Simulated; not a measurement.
# SrAl2Ge2: a trial structure relaxed, part 2 of 2

Aim: relax SrAl2Ge2 from this start, ThCr2Si2 type (I4/mmm, No. 139), and see where it ends.

DFT PBE, scalar-relativistic, plane waves, PAW. Earlier steps stand in the parts before.

## 4. The same system, input altered

Contents of input.yaml:

```yaml
crystal:
  lattice:
    - [-2.0947501366, 2.0947501366, 6.3890373135]
    - [2.0947501366, -2.0947501366, 6.3890373135]
    - [2.0947501366, 2.0947501366, -6.3890373135]
  atoms:
    - { symbol: Sr, position: [0.0, 0.0, 0.0] }
    - { symbol: Al, position: [0.25, 0.75, 0.5] }
    - { symbol: Al, position: [0.75, 0.25, 0.5] }
    - { symbol: Ge, position: [0.6277398931, 0.6277398931, 0.0] }
    - { symbol: Ge, position: [0.3722601069, 0.3722601069, 0.0] }
basis:
  ecutwfc: "80 eV"
kpoints:
  mp_grid: { grid: [12, 12, 12] }
hamiltonian:
  xc: pbe
scf:
  occupations: { method: gaussian, width: 0.1 }
  max_iter: 50
output:
  forces: true
  eigenvalues: true
  stress: true
```

Run with:

```sh
$ dft run input.yaml --threads 1 --pin off --max-ram 2560MiB --backend cpu --events-out ev --progress --plain --runs-dir out
```

What it wrote, cut to the lines that bear on the results:

```text
Warning: basis.ecutwfc = 80 eV is below the records' recommended 420 eV, and the density's cutoff is lower with it unless basis.ecutrho_ratio is high enough to keep the records' density cutoff: compare with a run at a higher cutoff
Warning: RAYON_NUM_THREADS=1 ignored (pool sized by the plan → 1); use --threads N
[...]
Pseudopotentials: kind: paw
Pseudopotential: Sr, paw, valence charge 10, recommended cutoff 420 eV (normal), Sr.paw
Pseudopotential: Al, paw, valence charge 3, recommended cutoff 420 eV (normal), Al.paw
Pseudopotential: Ge, paw, valence charge 14, recommended cutoff 420 eV (normal), Ge.paw
Functional definition: PBE
[...]
Crystal: 5 atoms, lattice volume = 112.140 Å³
Basis set: ecut = 80 eV, 173 PW (Γ), FFT grids on a1+a3, a2+a3, a3, exchange–correlation on 30×30×48 points (8 copies of the dense FFT grid, shifted against one another)
Bands: 27, of which v1, the nominal top of the filled ones, is band 22 counted from 1 (21 counted from 0)
Symmetry: 16 space group operations
Space group: I4/mmm (ITA 139), of the structure as read, at distance tolerance 4.8e-5 Å
k-points: 163 of 1728
[...]
SCF iter   1: F=—  HF=-12687.863593 eV  |F-HF|=—  |Δ(HF+E_count)|=         —  Δρ=1.25e0  dr2=1.01e3  ethr=1.77e-3  ⟨swp⟩=6.3  Hψ=20891  notcnv=0
[...]
SCF iter  12: F=-12124.819091 eV  HF=-12124.819091 eV  |F-HF|=4.69e-10  |Δ(HF+E_count)|=   4.99e-8  Δρ=2.03e-6  dr2=4.68e-9  ethr=2.27e-10  ⟨swp⟩=3.9  Hψ=12132  notcnv=0
[...]
SCF converged after 12 iterations
Free energy (F): -12124.819091 eV
[...]
E sigma→0 (E₀):  -12124.819091 eV
Fermi energy:    4.301082 eV
[...]
--- Forces (eV/Å), atoms counted from 1 ---
  atom   1  Sr    -0.00000000     0.00000000     0.00000000
  atom   2  Al    -0.00000000    -0.00000000     0.00000000
  atom   3  Al    -0.00000000    -0.00000000     0.00000000
  atom   4  Ge     0.00000000     0.00000000     5.26438442
  atom   5  Ge     0.00000000     0.00000000    -5.26438442
[...]
--- Stress (GPa, compression-positive) ---
      -52.194089      -0.000000       0.000000
       -0.000000     -52.194089       0.000000
        0.000000       0.000000     -42.824985
  P = ⅓ Tr σ = -49.0711 GPa (-490.711 kbar)
--- Band table (eV; the first three rows and the last of 163) ---
[... band rows left out ...]
[...]
```

Run time: 3.1 s. Hardware: 1 thread of Intel Xeon 6975P-C (Granite Rapids), shared host; peak memory 0.4 GiB.

## 5. Can this result be trusted?

This run ends as converged, with warnings (cutoff below recommended). It gives a pressure of -49 GPa and a largest force of 5.3 eV/Å, far from the sound run.

In the input, basis.ecutwfc is 80 eV. With so few plane waves the basis is incomplete by a wide margin. The potentials' recommended cutoff is 420 eV.

To undo it: set basis.ecutwfc to 420.

```tsv
run	ending	energy change	pressure (GPa)	gap (eV)	force (eV/Å)	cycles	time
step 3	converged	0	0.0	0.00	0.00	-	2.7 min
altered	converged	+217.22 eV/atom	-49.1	0.98	5.26	12	3.1 s
```

Changing the cutoff moves the energy by +217.22 eV/atom, and the pressure goes from 0.0 to -49.1 GPa, a gap of 0.98 eV opens on the mesh and the largest force goes from 0.00 to 5.26 eV/Å. The lower cutoff gives the higher energy: the smaller basis describes the state less well. The log warns that the cutoff is under what these potentials recommend, so the shift is basis error.

## 6. Results

This closing draws on all 2 parts. Changes of volume or cell count from the first structure of part 1.

Formation energies count from the elements, computed with the same settings in runs not shown here.

| quantity | value |
| --- | --- |
| cell (conventional) | a = 4.190 Å, b = 4.190 Å, c = 12.778 Å, α = 90.00°, β = 90.00°, γ = 90.00° |
| space group | I4/mmm (No. 139) |
| volume | 22.43 Å³/atom |
| gap on the mesh | none (metal) |
| formation energy from the elements | -0.344 eV/atom |

In words: The space group stayed I4/mmm, and from the first guess the volume went from 22.92 to 22.43 Å³/atom. With -0.34 eV/atom it lies under the elements, which doesn't yet make it stable against other compounds of them.

These are semilocal Kohn-Sham gaps, which aren't the measured quantity. Such gaps usually fall short of the measured ones.
